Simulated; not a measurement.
# CH2FSi2+: an energy map over angle Si2–C3–Si4 and change of the bonds C3–Si2, C3–Si4, all alike

A grid of calculations on CH2FSi2, SMILES F[SiH+]C#[SiH], charge +1, to see where the energy is lowest and how it rises around there.

Computed with an electronic-structure code. Level: RKS PBE0-D4/def2-TZVP.

### 1 Where the work starts

6 atoms, charge 1, spin multiplicity 1.

Atoms are counted from 1 here; the program's logs count them from 0.

Bond lengths: F1–Si2 1.600 Å, Si2–C3 1.732 Å, Si2–H5 1.482 Å, C3–Si4 1.642 Å, Si4–H6 1.488 Å. Angles: F1–Si2–C3 119.3°, F1–Si2–H5 111.4°, C3–Si2–H5 129.3°, Si2–C3–Si4 155.2°, C3–Si4–H6 156.6°.

Geometry (Å):

```xyz
6
charge 1, multiplicity 1
F    -0.8774   -2.3632    0.7822
Si   -0.5248   -0.8096    0.9269
C     0.1567    0.0352   -0.4223
Si    0.7615    1.3415   -1.2123
H    -0.8580   -0.3040    2.2793
H     1.3419    2.1001   -2.3538
```

This geometry comes from a loose relaxation at PBE in a small basis, which is not shown.

### 2 The minimum at this level

File input.yaml:

```yaml
crystal:
  periodic: [false, false, false]
  atoms:
    - { symbol: F, position_ang: [-0.877402, -2.36323, 0.782152] }
    - { symbol: Si, position_ang: [-0.524767, -0.809608, 0.926859] }
    - { symbol: C, position_ang: [0.1567, 0.03523, -0.422276] }
    - { symbol: Si, position_ang: [0.761497, 1.341464, -1.212269] }
    - { symbol: H, position_ang: [-0.857953, -0.303958, 2.279286] }
    - { symbol: H, position_ang: [1.341926, 2.100101, -2.353762] }
total_charge: 1
basis:
  gaussian: { orbitals: def2-TZVP }
hamiltonian:
  xc: pbe0
  dispersion: d4
output:
  forces: true
relax:
  f_tol: 0.003
  max_steps: 120
```

Launch:

```console
dft run input.yaml --threads 1 --pin off --max-ram 2560MiB --backend cpu --events-out ev --progress --plain --runs-dir out
```

The program printed:

```text
Warning: RAYON_NUM_THREADS=1 ignored (pool sized by the plan → 1); use --threads N
The last accepted step is kept in <dir> (removed where the run ends without a failure and the disk answers)
Engine: dft, aarch64-unknown-linux-gnu
Functional definition: PBE0
  parameter a = 0.25
  parameter kappa = 0.804
  parameter beta = 0.06672455060314922
  exchange = (1 - a)*pbe_x(kappa = kappa, mu = beta*pi^2/3) + a*exact_x
  correlation = pbe_c(beta = beta)
960 factors; their error is unknown
mean field evaluation 1: about -19499.3038 eV, gradient 1.1e2 eV
mean field evaluation 2: about -19396.5203 eV, gradient 2.0e2 eV
mean field evaluation 4: about -19521.1657 eV, gradient 2.3e1 eV
mean field evaluation 8: about -19522.9496 eV, gradient 3.5e-1 eV
mean field evaluation 16: about -19523.0305 eV, gradient 4.1e-5 eV
mean field -19523.03052022 eV, -717.4581384327 hartree, gradient 4.1e-5 eV, S^2 0.000000; 0 other end points of the search recorded, 0 dependent functions left out
the calculation of the forces begins
reference -19523.03054967 eV, -717.4581395150 hartree; 22, 22 occupied and 126, 126 virtual orbitals, 960 factors
relax step   1: F+E_penalty+E_count = -19523.13970821 eV  Δ(F+E_penalty+E_count) = +0.000e0 eV  max|allowed force component| = 1.721e0 eV/Å  Δτ_max = 0.0000 Å  (28 SCF iters, accepted)
these checks for a lower state are left out or cut short: starts, cluster_reference, orbital_swaps, neighbouring_geometries, increment
960 factors; their error is unknown
mean field -19523.08571220 eV, -717.4601667007 hartree, gradient 1.8e-5 eV, S^2 0.000000; 0 other end points of the search recorded, 0 dependent functions left out
the calculation of the forces begins
reference -19523.08574160 eV, -717.4601677810 hartree; 22, 22 occupied and 126, 126 virtual orbitals, 960 factors
relax step   2: F+E_penalty+E_count = -19523.19555258 eV  Δ(F+E_penalty+E_count) = -5.584e-2 eV  max|allowed force component| = 1.024e0 eV/Å  Δτ_max = 0.0322 Å  (32 SCF iters, accepted)
these checks for a lower state are left out or cut short: starts, cluster_reference, orbital_swaps, neighbouring_geometries, increment
960 factors; their error is unknown
mean field -19523.10548317 eV, -717.4608932704 hartree, gradient 2.0e-5 eV, S^2 0.000000; 0 other end points of the search recorded, 0 dependent functions left out
the calculation of the forces begins
reference -19523.10551253 eV, -717.4608943493 hartree; 22, 22 occupied and 126, 126 virtual orbitals, 960 factors
relax step   3: F+E_penalty+E_count = -19523.21584398 eV  Δ(F+E_penalty+E_count) = -2.029e-2 eV  max|allowed force component| = 1.084e-1 eV/Å  Δτ_max = 0.0265 Å  (32 SCF iters, accepted)
these checks for a lower state are left out or cut short: starts, cluster_reference, orbital_swaps, neighbouring_geometries, increment
960 factors; their error is unknown
mean field evaluation 32: about -19523.0260 eV, gradient 5.5e-1 eV
mean field -19523.10640244 eV, -717.4609270528 hartree, gradient 1.9e-5 eV, S^2 0.000000; 0 other end points of the search recorded, 0 dependent functions left out
the calculation of the forces begins
reference -19523.10643179 eV, -717.4609281314 hartree; 22, 22 occupied and 126, 126 virtual orbitals, 960 factors
relax step   4: F+E_penalty+E_count = -19523.21676139 eV  Δ(F+E_penalty+E_count) = -9.174e-4 eV  max|allowed force component| = 2.993e-2 eV/Å  Δτ_max = 0.0097 Å  (33 SCF iters, accepted)
these checks for a lower state are left out or cut short: starts, cluster_reference, orbital_swaps, neighbouring_geometries, increment
960 factors; their error is unknown
mean field -19523.10625478 eV, -717.4609216263 hartree, gradient 1.6e-5 eV, S^2 0.000000; 0 other end points of the search recorded, 0 dependent functions left out
the calculation of the forces begins
reference -19523.10628414 eV, -717.4609227053 hartree; 22, 22 occupied and 126, 126 virtual orbitals, 960 factors
relax step   5: F+E_penalty+E_count = -19523.21661120 eV  Δ(F+E_penalty+E_count) = +1.502e-4 eV  max|allowed force component| = 6.195e-2 eV/Å  Δτ_max = 0.0179 Å  (32 SCF iters, rejected (line search))
these checks for a lower state are left out or cut short: starts, cluster_reference, orbital_swaps, neighbouring_geometries, increment
960 factors; their error is unknown
mean field -19523.10697508 eV, -717.4609480969 hartree, gradient 1.9e-5 eV, S^2 0.000000; 0 other end points of the search recorded, 0 dependent functions left out
the calculation of the forces begins
reference -19523.10700443 eV, -717.4609491755 hartree; 22, 22 occupied and 126, 126 virtual orbitals, 960 factors
relax step   6: F+E_penalty+E_count = -19523.21732795 eV  Δ(F+E_penalty+E_count) = -5.666e-4 eV  max|allowed force component| = 1.863e-2 eV/Å  Δτ_max = 0.0087 Å  (33 SCF iters, accepted)
these checks for a lower state are left out or cut short: starts, cluster_reference, orbital_swaps, neighbouring_geometries, increment
960 factors; their error is unknown
mean field -19523.10844019 eV, -717.4610019388 hartree, gradient 1.9e-5 eV, S^2 0.000000; 0 other end points of the search recorded, 0 dependent functions left out
the calculation of the forces begins
reference -19523.10846950 eV, -717.4610030159 hartree; 22, 22 occupied and 126, 126 virtual orbitals, 960 factors
relax step   7: F+E_penalty+E_count = -19523.21888702 eV  Δ(F+E_penalty+E_count) = -1.559e-3 eV  max|allowed force component| = 2.205e-2 eV/Å  Δτ_max = 0.0379 Å  (31 SCF iters, accepted)
these checks for a lower state are left out or cut short: starts, cluster_reference, orbital_swaps, neighbouring_geometries, increment
960 factors; their error is unknown
mean field evaluation 64: about -19523.1087 eV, gradient 8.6e-4 eV
mean field -19523.10870361 eV, -717.4610116193 hartree, gradient 1.6e-5 eV, S^2 0.000000; 0 other end points of the search recorded, 0 dependent functions left out
the calculation of the forces begins
reference -19523.10873289 eV, -717.4610126951 hartree; 22, 22 occupied and 126, 126 virtual orbitals, 960 factors
relax step   8: F+E_penalty+E_count = -19523.21923430 eV  Δ(F+E_penalty+E_count) = -3.473e-4 eV  max|allowed force component| = 1.772e-2 eV/Å  Δτ_max = 0.0230 Å  (31 SCF iters, accepted)
these checks for a lower state are left out or cut short: starts, cluster_reference, orbital_swaps, neighbouring_geometries, increment
960 factors; their error is unknown
mean field -19523.10881278 eV, -717.4610156310 hartree, gradient 2.0e-5 eV, S^2 0.000000; 0 other end points of the search recorded, 0 dependent functions left out
the calculation of the forces begins
reference -19523.10884204 eV, -717.4610167066 hartree; 22, 22 occupied and 126, 126 virtual orbitals, 960 factors
relax step   9: F+E_penalty+E_count = -19523.21941880 eV  Δ(F+E_penalty+E_count) = -1.845e-4 eV  max|allowed force component| = 9.712e-3 eV/Å  Δτ_max = 0.0122 Å  (32 SCF iters, accepted)
these checks for a lower state are left out or cut short: starts, cluster_reference, orbital_swaps, neighbouring_geometries, increment
960 factors; their error is unknown
mean field -19523.10880749 eV, -717.4610154367 hartree, gradient 1.9e-5 eV, S^2 0.000000; 0 other end points of the search recorded, 0 dependent functions left out
the calculation of the forces begins
reference -19523.10883675 eV, -717.4610165122 hartree; 22, 22 occupied and 126, 126 virtual orbitals, 960 factors
relax step  10: F+E_penalty+E_count = -19523.21944604 eV  Δ(F+E_penalty+E_count) = -2.724e-5 eV  max|allowed force component| = 5.303e-3 eV/Å  Δτ_max = 0.0068 Å  (34 SCF iters, accepted)
these checks for a lower state are left out or cut short: starts, cluster_reference, orbital_swaps, neighbouring_geometries, increment
960 factors; their error is unknown
mean field -19523.10879920 eV, -717.4610151320 hartree, gradient 1.9e-5 eV, S^2 0.000000; 0 other end points of the search recorded, 0 dependent functions left out
the calculation of the forces begins
reference -19523.10882846 eV, -717.4610162075 hartree; 22, 22 occupied and 126, 126 virtual orbitals, 960 factors
relax step  11: F+E_penalty+E_count = -19523.21944781 eV  Δ(F+E_penalty+E_count) = -1.770e-6 eV  max|allowed force component| = 3.079e-3 eV/Å  Δτ_max = 0.0025 Å  (35 SCF iters, accepted)
these checks for a lower state are left out or cut short: starts, cluster_reference, orbital_swaps, neighbouring_geometries, increment
960 factors; their error is unknown
mean field -19523.10879474 eV, -717.4610149684 hartree, gradient 3.7e-5 eV, S^2 0.000000; 0 other end points of the search recorded, 0 dependent functions left out
the calculation of the forces begins
reference -19523.10882401 eV, -717.4610160438 hartree; 22, 22 occupied and 126, 126 virtual orbitals, 960 factors
relax step  12: F+E_penalty+E_count = -19523.21944804 eV  Δ(F+E_penalty+E_count) = -2.300e-7 eV  max|allowed force component| = 2.037e-3 eV/Å  Δτ_max = 0.0008 Å  (21 SCF iters, accepted)
960 factors; their error is unknown
mean field evaluation 96: about -19518.9785 eV, gradient 3.0e1 eV
mean field -19523.10879474 eV, -717.4610149684 hartree, gradient 3.7e-5 eV, S^2 0.000000; 1 other end points of the search recorded, 0 dependent functions left out
the calculation of the forces begins
reference -19523.10882401 eV, -717.4610160438 hartree; 22, 22 occupied and 126, 126 virtual orbitals, 960 factors
Total energy: -19523.21947730 eV, -717.4650824774 hartree
Atom 0 at    -0.885342    -2.323414     0.840645 Å, force    -0.000656     0.000648     0.000425 eV/Å
Atom 1 at    -0.512664    -0.817355     0.883833 Å, force     0.002037    -0.000228     0.000040 eV/Å
Atom 2 at     0.154433    -0.057090    -0.495000 Å, force    -0.000816    -0.000455     0.000293 eV/Å
Atom 3 at     0.736059     1.283799    -1.186966 Å, force     0.000372     0.000957    -0.000880 eV/Å
Atom 4 at    -0.807673    -0.228135     2.192437 Å, force    -0.000862    -0.000687    -0.000153 eV/Å
Atom 5 at     1.315187     2.142193    -2.234960 Å, force    -0.000074    -0.000236     0.000274 eV/Å
Dipole moment:     0.364784     1.105278    -0.235496 e Å
```

It took 62 s on 1 thread of Arm Neoverse V1, shared host; peak memory 0.27 GiB.

Along the way:

| step | energy from step 1 (eV) | largest force component (eV/Å) |
| --- | --- | --- |
| 1 | 0.0000 | 1.7205 |
| 2 | -0.0558 | 1.0239 |
| 3 | -0.0761 | 0.1084 |
| 4 | -0.0771 | 0.0299 |
| 5 | -0.0769 | 0.0620 |
| 6 | -0.0776 | 0.0186 |
| 7 | -0.0792 | 0.0221 |
| 8 | -0.0795 | 0.0177 |
| 9 | -0.0797 | 0.0097 |
| 10 | -0.0797 | 0.0053 |
| 11 | -0.0797 | 0.0031 |
| 12 | -0.0797 | 0.0020 |

Close pairs (by a distance rule), those that changed most:

| bond | before (Å) | after (Å) | change (Å) |
| --- | --- | --- | --- |
| F1–Si2 | 1.600 | 1.552 | -0.048 |
| C3–Si4 | 1.642 | 1.617 | -0.025 |
| Si2–C3 | 1.732 | 1.710 | -0.022 |
| Si2–H5 | 1.482 | 1.465 | -0.017 |
| Si4–H6 | 1.488 | 1.473 | -0.015 |

### 3 Plan of the scan

First coordinate, angle Si2–C3–Si4: 11 values from 103.7 to 180.0 °. Second coordinate, change of the bonds C3–Si2, C3–Si4, all alike: 11 values from −0.183 to 0.283 Å.

Nothing else is relaxed (all other coordinates rigid). Energies count from the relaxed molecule at the same level. Points are written as (first, second).

Of the runs on the grid, 3 are shown in the steps below; the others differ only in the two coordinates.

[end of part 1 of 2]
